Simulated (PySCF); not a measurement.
# triplet InH2F: levels of theory compared

Aim: a comparison of 4 runs (U-r2SCAN/STO-3G, U-wB97X-V/STO-3G, UPBE/STO-3G, UPBE0/STO-3G) of triplet InH2F. Input form: a Python script.

The results are computed with PySCF 2.14.0.

6 further runs of the same task are left out: 6 set aside as unsound or not needed.

## 1. The structure to begin with

InH2F has 4 atoms, charge 0, and is taken as a triplet. SMILES of the parent species: `[H][In]([H])[F]`. The shape comes from GFN2-xTB, which is rough for such elements, and wasn't checked as a minimum. That shape belongs to the parent species and isn't relaxed for this state.

Bond lengths: In1–F4 1.946 Å, In1–H2 1.693 Å, In1–H3 1.691 Å. Angles: H2–In1–F4 114.4°, H3–In1–F4 114.5°, H2–In1–H3 131.1°.

## 2. A single-point energy at U-r2SCAN/STO-3G (run 1)

The input, run.py:

```python
from pyscf import gto, dft

system = gto.Mole()
system.atom = '''
In     0.130731     0.221722    -0.000359
H      3.309288    -0.139405     0.025662
H     -1.684577     2.852239    -0.035640
F     -1.755442    -2.934575     0.010318
'''
system.max_memory = 1860
system.basis = 'sto-3g'
system.charge = 0
system.spin = 2
system.unit = 'bohr'
system.verbose = 3
system.build()

mf = dft.UKS(system)
mf.xc = 'r2scan'
mf.conv_tol = 1e-10
mf.grids.level = 5
mf.kernel()
if not mf.converged:
    mf = mf.newton().run(mf.mo_coeff, mf.mo_occ)

energy = mf.e_tot
print(f'total energy: {energy:.8f} hartree')
```

Started as:

```bash
$ OMP_NUM_THREADS=1 python run.py
```

Output:

```text
WARN: HOMO -0.375800903955579 >= LUMO -0.60543766268869

WARN: HOMO 0.103235154429597 >= LUMO 0.060628773699383

WARN: HOMO 0.0503099074960395 >= LUMO -0.0695786484088425

WARN: HOMO 0.0175285976705945 >= LUMO -0.10250873519413

WARN: HOMO 0.0174317200757941 >= LUMO -0.126245758684263

WARN: HOMO 0.0165976415113423 >= LUMO -0.136175844359116

WARN: HOMO 0.0164158249878503 >= LUMO -0.136546399714362

WARN: HOMO 0.0163001121192588 >= LUMO -0.13682957747147

WARN: HOMO 0.0162994822017249 >= LUMO -0.136838116619402

WARN: HOMO 0.0163008019532619 >= LUMO -0.136837673650532

WARN: HOMO 0.0163028118000094 >= LUMO -0.136841197675258

WARN: HOMO 0.016303147483854 >= LUMO -0.136840804441403

WARN: HOMO 0.0163034944881923 >= LUMO -0.136841634054084

converged SCF energy = -5784.4559240868  <S^2> = 2.0025369  2S+1 = 3.0016908
total energy: -5784.45592409 hartree
```

Run time: 13 s. Hardware: 1 thread of Arm Neoverse V1, shared host; peak memory 0.28 GiB.

## 3. The energy at U-wB97X-V/STO-3G (run 2)

The input, input.xyz:

```xyz
4

In     0.069180     0.117330    -0.000190
H      1.751200    -0.073770     0.013580
H     -0.891440     1.509340    -0.018860
F     -0.928940    -1.552910     0.005460
```

The input, job.py:

```python
from pyscf import gto, dft

mol = gto.M(
    atom='input.xyz',
    verbose=3,
    basis='sto-3g',
    charge=0,
    max_memory=1860,
    spin=2,
)

ks = dft.UKS(mol)
ks.xc = 'wb97x-v'
ks.grids.level = 5
ks.conv_tol = 1e-10
ks.nlcgrids.level = 1
ks.kernel()
if not ks.converged:
    ks = ks.newton().run(ks.mo_coeff, ks.mo_occ)

e_tot = ks.e_tot
print(f'total energy: {e_tot:.8f} hartree')
```

Started as:

```bash
$ OMP_NUM_THREADS=1 python job.py
```

Output:

```text
WARN: HOMO -0.293584251302166 >= LUMO -0.621099131563525

WARN: HOMO -0.0489066223686428 >= LUMO -0.0638126247764209

converged SCF energy = -5783.96893563484  <S^2> = 2.0022667  2S+1 = 3.0015108
total energy: -5783.96893563 hartree
```

It took 25 s on 1 thread of Arm Neoverse V1, shared host; peak memory 0.27 GiB.

## 4. A single-point energy at UPBE/STO-3G (run 3)

The input, run.py:

```python
from pyscf import gto, dft

mol = gto.M(
    atom=[
    ('In', (0.069180, 0.117330, -0.000190)),
    ('H', (1.751200, -0.073770, 0.013580)),
    ('H', (-0.891440, 1.509340, -0.018860)),
    ('F', (-0.928940, -1.552910, 0.005460)),
],
    verbose=3,
    charge=0,
    basis='sto-3g',
    spin=2,
    max_memory=1860,
)

mf = dft.UKS(mol, xc='pbe')
mf.grids.level = 5
mf.conv_tol = 1e-10
mf.kernel()
if not mf.converged:
    mf = mf.newton().run(mf.mo_coeff, mf.mo_occ)

e_tot = mf.e_tot
print('E(%s) = %.9f' % ('PBE', e_tot))
```

Started as:

```bash
$ OMP_NUM_THREADS=1 python run.py
```

Output:

```text
WARN: HOMO -0.380293495071364 >= LUMO -0.589651081201767

WARN: HOMO 0.0922502656143933 >= LUMO 0.0319242523471243

WARN: HOMO 0.0451299133308884 >= LUMO -0.0941872013963048

WARN: HOMO 0.0240038031516898 >= LUMO -0.108199083766511

WARN: HOMO 0.0241533231699159 >= LUMO -0.124821518126171

WARN: HOMO 0.0232454866898382 >= LUMO -0.131745544160672

WARN: HOMO 0.0231644466856991 >= LUMO -0.131857691133295

WARN: HOMO 0.0232321325968691 >= LUMO -0.132127407836236

WARN: HOMO 0.0232369934833515 >= LUMO -0.132157322857892

WARN: HOMO 0.0232395066793936 >= LUMO -0.132176703726176

WARN: HOMO 0.0232399587765689 >= LUMO -0.132174826416868

WARN: HOMO 0.0232403081176987 >= LUMO -0.13217491052968

WARN: HOMO 0.0232403071895889 >= LUMO -0.132174869674849

WARN: HOMO 0.0232402844383324 >= LUMO -0.132174790787471

converged SCF energy = -5783.60537245536  <S^2> = 2.001211  2S+1 = 3.0008073
E(PBE) = -5783.605372455
```

It took 8.7 s on 1 thread of Arm Neoverse V1, shared host; peak memory 0.27 GiB.

## 5. A single-point energy at UPBE0/STO-3G (run 4)

The input, run.py:

```python
from pyscf import gto, dft

mol = gto.M(
    atom='''
In     0.130731     0.221722    -0.000359
H      3.309288    -0.139405     0.025662
H     -1.684577     2.852239    -0.035640
F     -1.755442    -2.934575     0.010318
''',
    max_memory=1860,
    spin=2,
    basis='sto-3g',
    verbose=3,
    unit='bohr',
)

mf = dft.UKS(mol, xc='pbe0')
mf.grids.level = 5
mf.conv_tol = 1e-10
mf.kernel()
if not mf.converged:
    mf = mf.newton().run(mf.mo_coeff, mf.mo_occ)

e_tot = mf.e_tot
print('E = %.10f Eh' % e_tot)
```

Started as:

```bash
$ OMP_NUM_THREADS=1 python run.py
```

Output:

```text
WARN: HOMO -0.356345185468438 >= LUMO -0.608555410420877

WARN: HOMO 0.0946260097531777 >= LUMO 0.0714418008725687

WARN: HOMO 0.0271294071836314 >= LUMO -0.0841619570602272

WARN: HOMO -0.0103484910163225 >= LUMO -0.0989841437161913

WARN: HOMO -0.00808343877799117 >= LUMO -0.103198488318529

WARN: HOMO -0.00785207160245099 >= LUMO -0.104453662131432

WARN: HOMO -0.00818429632134415 >= LUMO -0.104818479079246

WARN: HOMO -0.00828686638834536 >= LUMO -0.105275348269235

WARN: HOMO -0.00828387994195784 >= LUMO -0.105282092447947

WARN: HOMO -0.00828747618069892 >= LUMO -0.105274018302498

WARN: HOMO -0.00828809806838343 >= LUMO -0.105274679638928

WARN: HOMO -0.00828858239205404 >= LUMO -0.105274633871719

converged SCF energy = -5783.92324855654  <S^2> = 2.0018894  2S+1 = 3.0012593
E = -5783.9232485565 Eh
```

Wall time 7.8 s (1 thread of Arm Neoverse V1, shared host); peak memory 0.26 GiB.

## 6. Overview of the runs

```
run             level  nlc grid   energy (Eh)  dipole moment (D)  HOMO energy (eV)   ⟨S²⟩  wall time
  1   U-r2SCAN/STO-3G         –  -5784.455924               0.87              0.44  2.003       13 s
  2  U-wB97X-V/STO-3G         1  -5783.968936               1.28             -2.21  2.002       25 s
  3       UPBE/STO-3G         –  -5783.605372               0.86              0.63  2.001      8.7 s
  4      UPBE0/STO-3G         –  -5783.923249               1.04             -0.23  2.002      7.8 s
```

## 7. What came out

| quantity | value |
| --- | --- |
| run 4: total energy | -5783.92325 Eh |
| run 4: dipole moment | 1.04 D |
| run 4: HOMO energy (highest over α and β) | -0.23 eV |
| run 4: ⟨S²⟩ | 2.002 |

**Reading.** The dipole moment (its size) runs from 0.86 D (UPBE/STO-3G) to 1.28 D (U-wB97X-V/STO-3G). Totals of different functionals can't be ranked against each other. In runs 1, 2, 3, 4 the basis is minimal, so the values are rough. In runs 1, 2, 3, 4 relativity is left out where basis or elements ask for it. All runs together took 54 s, the longest 25 s.
